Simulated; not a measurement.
# C4H4O (SMILES C#COC=C): HF/STO-3G

What is the electronic atomisation energy of C4H4O at HF/STO-3G? 

Program for the calculation: unnamed code.

49 further runs of the same task are left out: 49 set aside as unsound or not needed. Runs told in other sessions of the task aren't counted.

### 1 The molecule

C4H4O: 9 atoms, total charge 0, spin state singlet. SMILES: `C#COC=C`. The shape is that of a PBE0-D4/def2-TZVP optimisation. This is one conformer, not always the lowest.

Bond lengths: C1–C2 1.198 Å, C2–O3 1.295 Å, O3–C4 1.384 Å, C4–C5 1.319 Å, C1–H6 1.063 Å, C4–H7 1.081 Å, C5–H8 1.081 Å, C5–H9 1.083 Å. Angles: C1–C2–O3 177.5°, C2–O3–C4 118.3°, O3–C4–C5 125.6°, C2–C1–H6 179.3°, O3–C4–H7 109.0°, C5–C4–H7 125.4°, C4–C5–H8 119.0°, C4–C5–H9 121.9°, H8–C5–H9 119.1°.

### 2 The energy at HF/STO-3G

job.yaml

```yaml
crystal:
  periodic: [false, false, false]
  atoms:
    - {symbol: C, position_ang: [0.660200, 1.980200, 0.871800]}
    - {symbol: C, position_ang: [0.897000, 0.967400, 0.277900]}
    - {symbol: O, position_ang: [1.206000, -0.111200, -0.369100]}
    - {symbol: C, position_ang: [0.210700, -1.043500, -0.602500]}
    - {symbol: C, position_ang: [-1.047000, -0.935700, -0.221200]}
    - {symbol: H, position_ang: [0.461600, 2.882200, 1.397400]}
    - {symbol: H, position_ang: [0.630300, -1.876400, -1.148800]}
    - {symbol: H, position_ang: [-1.736800, -1.731900, -0.461900]}
    - {symbol: H, position_ang: [-1.407900, -0.073700, 0.325400]}
basis:
  gaussian: {orbitals: STO-3G}
hamiltonian: {xc: hf}
accuracy: high
output: {orbitals: {seedname: orbitals}}
```

Launch:

```console
$ dft run job.yaml --threads 1 --pin off --max-ram 2610MiB --events-out events.jsonl --progress --plain --runs-dir runs
```

The program printed:

```text
Warning: RAYON_NUM_THREADS=1 ignored (pool sized by the plan → 1); use --threads N
Functional definition: HF
  name "HF"
  exchange = exact_x
  correlation = 0
581 factors; integrals over basis functions are off by at most 2.5e-9 eV
mean field evaluation 1: about -6137.9906 eV, gradient 2.2e1 eV
mean field evaluation 2: about -6138.1437 eV, gradient 2.2e1 eV
mean field evaluation 4: about -6139.6411 eV, gradient 3.2e0 eV
mean field evaluation 8: about -6139.6796 eV, gradient 9.6e-5 eV
mean field -6139.67809212 eV, -225.6290082621 hartree, gradient 2.7e-8 eV, S^2 0.000000; 0 other end points of the search recorded, 0 dependent functions left out
reference -6139.67809212 eV, -225.6290082621 hartree; 18, 18 occupied and 11, 11 virtual orbitals, 581 factors
Total energy: -6139.67809212 eV, -225.6290082621 hartree
```

Run time: 0.22 s. Hardware: 1 thread of Arm Neoverse V2, shared host.

### 3 The C atom at the same level

run.yaml

```yaml
crystal:
  periodic: [false, false, false]
  atoms:
    - symbol: C
      position_ang: [0.000000, 0.000000, 0.000000]
basis:
  gaussian: {orbitals: STO-3G}
hamiltonian: {xc: hf}
accuracy: high
magnetization: {spin_polarized: true, initial_magnetization: 2}
```

Launch:

```console
$ dft run run.yaml --threads 1 --pin off --max-ram 2610MiB --events-out events.jsonl --progress --plain --runs-dir runs
```

The program printed:

```text
Warning: RAYON_NUM_THREADS=1 ignored (pool sized by the plan → 1); use --threads N
Functional definition: HF
  name "HF"
  exchange = exact_x
  correlation = 0
15 factors; integrals over basis functions are off by at most 9.8e-10 eV
mean field evaluation 1: about -1012.2198 eV, gradient 0.0e0 eV
mean field evaluation 2: about -1012.2198 eV, gradient 0.0e0 eV
mean field -1012.21982732 eV, -37.1983925466 hartree, gradient 0.0e0 eV, S^2 2.000000; 2 other end points of the search recorded, 0 dependent functions left out
reference -1012.21982732 eV, -37.1983925466 hartree; 4, 2 occupied and 1, 3 virtual orbitals, 15 factors
Total energy: -1012.21982732 eV, -37.1983925466 hartree
```

Run time: 0.02 s. Hardware: 1 thread of Arm Neoverse V2, shared host.

### 4 The H atom

job.yaml

```yaml
crystal:
  periodic: [false, false, false]
  atoms:
    - {symbol: H, position_ang: [0.000000, 0.000000, 0.000000]}
basis:
  gaussian:
    orbitals: STO-3G
magnetization:
  spin_polarized: true
  initial_magnetization: 1
hamiltonian:
  xc: hf
accuracy: high
```

Run the same way, it converges to -0.46658 Eh (log not shown).

### 5 The O atom at the same level

molecule.yaml

```yaml
crystal:
  periodic: [false, false, false]
  atoms:
    - {symbol: O, position_ang: [0.000000, 0.000000, 0.000000]}
basis:
  gaussian: {orbitals: STO-3G}
magnetization: {spin_polarized: true, initial_magnetization: 2}
accuracy: high
hamiltonian: {xc: hf}
```

Launch:

```console
$ dft run molecule.yaml --threads 1 --pin off --max-ram 2610MiB --events-out events.jsonl --progress --plain --runs-dir runs
```

The program printed:

```text
Warning: RAYON_NUM_THREADS=1 ignored (pool sized by the plan → 1); use --threads N
Functional definition: HF
  name "HF"
  exchange = exact_x
  correlation = 0
15 factors; integrals over basis functions are off by at most 1.1e-9 eV
mean field evaluation 1: about -2008.3132 eV, gradient 1.7e-14 eV
mean field evaluation 2: about -2008.3132 eV, gradient 0.0e0 eV
mean field -2008.31323932 eV, -73.8041502613 hartree, gradient 0.0e0 eV, S^2 2.000000; 2 other end points of the search recorded, 0 dependent functions left out
reference -2008.31323932 eV, -73.8041502613 hartree; 5, 3 occupied and 0, 2 virtual orbitals, 15 factors
Total energy: -2008.31323932 eV, -73.8041502613 hartree
```

Run time: 0.02 s. Hardware: 1 thread of Arm Neoverse V2, shared host.

### 6 Summary of results

Level: HF/STO-3G.

| quantity | value |
| --- | --- |
| molecule: total energy | -225.62901 Eh |
| molecule: HOMO energy | -7.46 eV |
| molecule: LUMO energy | 8.24 eV |
| molecule: HOMO–LUMO gap | 15.70 eV |
| C atom: total energy | -37.19839 Eh |
| C atom: ⟨S²⟩ | 2.000 |
| H atom: total energy | -0.46658 Eh |
| H atom: ⟨S²⟩ | 0.750 |
| O atom: total energy | -73.80415 Eh |
| O atom: ⟨S²⟩ | 2.000 |
| electronic atomisation energy | 31.700 eV |

In words: Taking the molecule apart into free atoms costs 31.70 eV (3059 kJ/mol), before zero-point energy and without spin-orbit coupling. Hartree–Fock lacks the correlation of the bonding pairs, which as a rule makes this value much too low; in minimal bases other errors can mask that. In a minimal basis such a difference can be off by several eV, whatever the method.
